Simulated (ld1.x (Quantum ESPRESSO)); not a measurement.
# Pseudopotential generation for selenium: TM, PBEsol

Task: generate the file, and judge it by its errors in other configurations, its logarithmic derivatives, its ghosts and its cutoff.

Method: ld1.x (Quantum ESPRESSO) 7.5, PBEsol, scalar-relativistic.

## 1. The atom and the settings

The settings as typed:

```json
{
 "element": "selenium (Se, Z = 34)",
 "type": "norm-conserving Troullier–Martins (Kleinman–Bylander form)",
 "frozen core": "[Ne]",
 "valence charge": "24",
 "reference configuration": "3s2 3p6 3d10 4s2 4p4",
 "partial waves": "3s (bound): rc 0.55 bohr; 3p (bound): rc 0.70 bohr; 3d (bound): rc 0.85 bohr; 4f channel at 0.05 Ry: rc 0.85 bohr",
 "occupied shells without a wave": "4p, 4s",
 "local potential": "all-electron potential smoothed inside 0.75 bohr (lloc = -1)",
 "core correction": "not asked for"
}
```

## 2. Generation

Se.in

```
 &input
   title='Se', zed=34., rel=1, dft='PBESOL', iswitch=3,
   config='[Ar] 3d10 4s2 4p4 4f-2',
   nld=4, rlderiv=0.95, eminld=-18.0, emaxld=5.0, deld=0.04
 /
 &inputp
   pseudotype=2, tm=.true., lloc=-1, rcloc=0.75,
   nlcc=.false.,
   file_pseudopw='Se.UPF', file_wfcaegen='ae.wfc', file_wfcncgen='nc.wfc', file_beta='beta', file_chi='chi'
 /
4
3S  1  0   2.00   0.00  0.55  0.55  0.0
3P  2  1   6.00   0.00  0.70  0.70  0.0
3D  3  2  10.00   0.00  0.85  0.85  0.0
4F  4  3  -2.00   0.05  0.85  0.85  0.0
 &test
   configts(1)='3s2 3p6 3d10 4s2 4p4'
 /
```

Run with:

```sh
$ ld1.x < Se.in > Se.out
```

What the program wrote to Se.out (without the banner and most projector matrices):

```text
     Program LD1 v.7.5
     --------------------------- All-electron run ----------------------------

     Se
     scalar relativistic calculation

     atomic number is 34.00
     dft =PBESOL   lsd =0 sic =0 latt =0  beta=0.20 tr2=1.0E-14
     Exchange-correlation= PBESOL
                           (   1   4  10   8   0   0   0)
     mesh =1211 r(mesh) =  99.34906 a.u. xmin = -7.00 dx = 0.01250
     1 Ry =  13.60569312 eV, c = 137.03599908

     n l     nl                  e(Ry)          e(Ha)          e(eV)
     1 0     1S 1( 2.00)      -918.3905      -459.1953    -12495.3394
     2 0     2S 1( 2.00)      -118.0358       -59.0179     -1605.9587
     2 1     2P 1( 6.00)      -103.8487       -51.9243     -1412.9329
     3 0     3S 1( 2.00)       -15.6618        -7.8309      -213.0903
     3 1     3P 1( 6.00)       -11.2273        -5.6137      -152.7552
     3 2     3D 1(10.00)        -3.9042        -1.9521       -53.1197
     4 0     4S 1( 2.00)        -1.2709        -0.6355       -17.2916
     4 1     4P 1( 4.00)        -0.4785        -0.2392        -6.5101

     final scf error:  7.0E-15 reached in  37 iterations

     Etot =   -4856.606378 Ry,   -2428.303189 Ha,  -66077.495998 eV

     Ekin =    4955.356302 Ry,    2477.678151 Ha,   67421.057162 eV
     Encl =  -11711.959396 Ry,   -5855.979698 Ha, -159349.325415 eV
     Eh   =    2072.227662 Ry,    1036.113831 Ha,   28194.093646 eV
     Exc  =    -172.230946 Ry,     -86.115473 Ha,   -2343.321391 eV

     normalization and overlap integrals

     s(1S/1S) =  1.000000  <r> =   0.0441  <r2> =    0.0026  r(max) =   0.0287
     s(2S/2S) =  1.000000  <r> =   0.1961  <r2> =    0.0453  r(max) =   0.1651
     s(2P/2P) =  1.000000  <r> =   0.1712  <r2> =    0.0359  r(max) =   0.1318
     s(3S/3S) =  1.000000  <r> =   0.5745  <r2> =    0.3801  r(max) =   0.5021
     s(3P/3P) =  1.000000  <r> =   0.5899  <r2> =    0.4084  r(max) =   0.5021
     s(3D/3D) =  1.000000  <r> =   0.6308  <r2> =    0.4982  r(max) =   0.4544
     s(4S/4S) =  1.000000  <r> =   1.7946  <r2> =    3.7050  r(max) =   1.5085
     s(4P/4P) =  1.000000  <r> =   2.2971  <r2> =    6.2421  r(max) =   1.7970

     ------------------------ End of All-electron run ------------------------

     --------------------- Generating NC pseudopotential ---------------------

      Generating local potential from pseudized AE potential:
      Matching radius rcloc =   0.7500

      Local pseudo, rcloc= 0.759 Estimated cut-off energy=    42.49 Ry

      Wfc   3S  rcut= 0.548  Using Troullier-Martins method

      Wfc   3P  rcut= 0.704  Using Troullier-Martins method

      Wfc   3D  rcut= 0.860  Using Troullier-Martins method

      Wfc   4F  rcut= 0.860  Using Troullier-Martins method

     ------------------- End of pseudopotential generation -------------------

     [... the all-electron block is printed once more ...]


     Computing logarithmic derivative in   0.95591
     Message from routine run_pseudo:
     Warning: convergence not achieved
     Computing logarithmic derivative in   0.95591
     Computing the partial wave expansion
     R is outside the sphere for l=    0 j= 0.00
     R is outside the sphere for l=    1 j= 0.00
     R is outside the sphere for l=    2 j= 0.00
     R is outside the sphere for l=    3 j= 0.00

     ---------------------- Testing the pseudopotential ----------------------

     Se
     scalar relativistic calculation

     atomic number is 34.00   valence charge is 24.00
     dft =PBESOL   lsd =0 sic =0 latt =0  beta=0.20 tr2=1.0E-14
     mesh =1211 r(mesh) =  99.34906 xmin = -7.00 dx = 0.01250

     n l     nl             e AE (Ry)        e PS (Ry)    De AE-PS (Ry)
     1 0     3S   1( 2.00)      -15.66185      -15.66279        0.00094
     2 1     3P   1( 6.00)      -11.22730      -11.22763        0.00032
     3 2     3D   1(10.00)       -3.90422       -3.90429        0.00007
     2 0     4S   1( 2.00)       -1.27091       -1.27455        0.00364
     3 1     4P   1( 4.00)       -0.47848       -0.47301       -0.00547  !

     eps = 2.4E-12  iter =201

     Etot =   -4856.606378 Ry,   -2428.303189 Ha,  -66077.495998 eV
     Etotps =  -737.616612 Ry,    -368.808306 Ha,  -10035.785267 eV

     Ekin =     453.032206 Ry,     226.516103 Ha,    6163.817176 eV
     Encl =   -1662.166026 Ry,    -831.083013 Ha,  -22614.920865 eV
     Ehrt =     613.123345 Ry,     306.561672 Ha,    8341.968077 eV
     Ecxc =     -56.590545 Ry,     -28.295272 Ha,    -769.953583 eV
     Epseu=     -85.015593 Ry,     -42.507797 Ha,   -1156.696073 eV

     ---------------------- End of pseudopotential test ----------------------
```

Wall time 4.2 s (1 thread, shared host). This counts the later configuration tests of the new file too.

All-electron and pseudo partial waves u(r) = r·R(r), from the program's wave files:

```csv
r (bohr),3p AE,3p PS,3s AE,3s PS
0.042,-0.3887,0.0251,0.2637,0.0722
0.085,-0.7292,0.1010,-0.4702,0.1525
0.128,-0.6997,0.2220,-0.7969,0.2464
0.170,-0.4166,0.3750,-0.6710,0.3582
0.212,-0.0240,0.5512,-0.2948,0.4959
0.255,0.3856,0.7423,0.1731,0.6666
0.298,0.7429,0.9294,0.6125,0.8622
0.340,1.0168,1.0944,0.9617,1.0613
0.382,1.2119,1.2304,1.2154,1.2430
0.425,1.3370,1.3308,1.3800,1.3837
0.467,1.3977,1.3870,1.4611,1.4611
0.510,1.4100,1.4026,1.4794,1.4794
0.552,1.3853,1.3820,1.4502,1.4502
0.595,1.3332,1.3323,1.3865,1.3865
0.638,1.2628,1.2627,1.3007,1.3007
0.680,1.1832,1.1832,1.2044,1.2044
0.722,1.0978,1.0978,1.1025,1.1025
0.765,1.0084,1.0084,0.9973,0.9973
0.807,0.9218,0.9218,0.8971,0.8971
0.850,0.8360,0.8360,0.7996,0.7996
0.892,0.7563,0.7563,0.7105,0.7105
0.935,0.6797,0.6797,0.6265,0.6265
0.977,0.6102,0.6102,0.5518,0.5518
1.020,0.5448,0.5448,0.4827,0.4827
1.062,0.4862,0.4862,0.4223,0.4223
1.105,0.4318,0.4318,0.3672,0.3672
```

(Continued in part 2 of 2.)
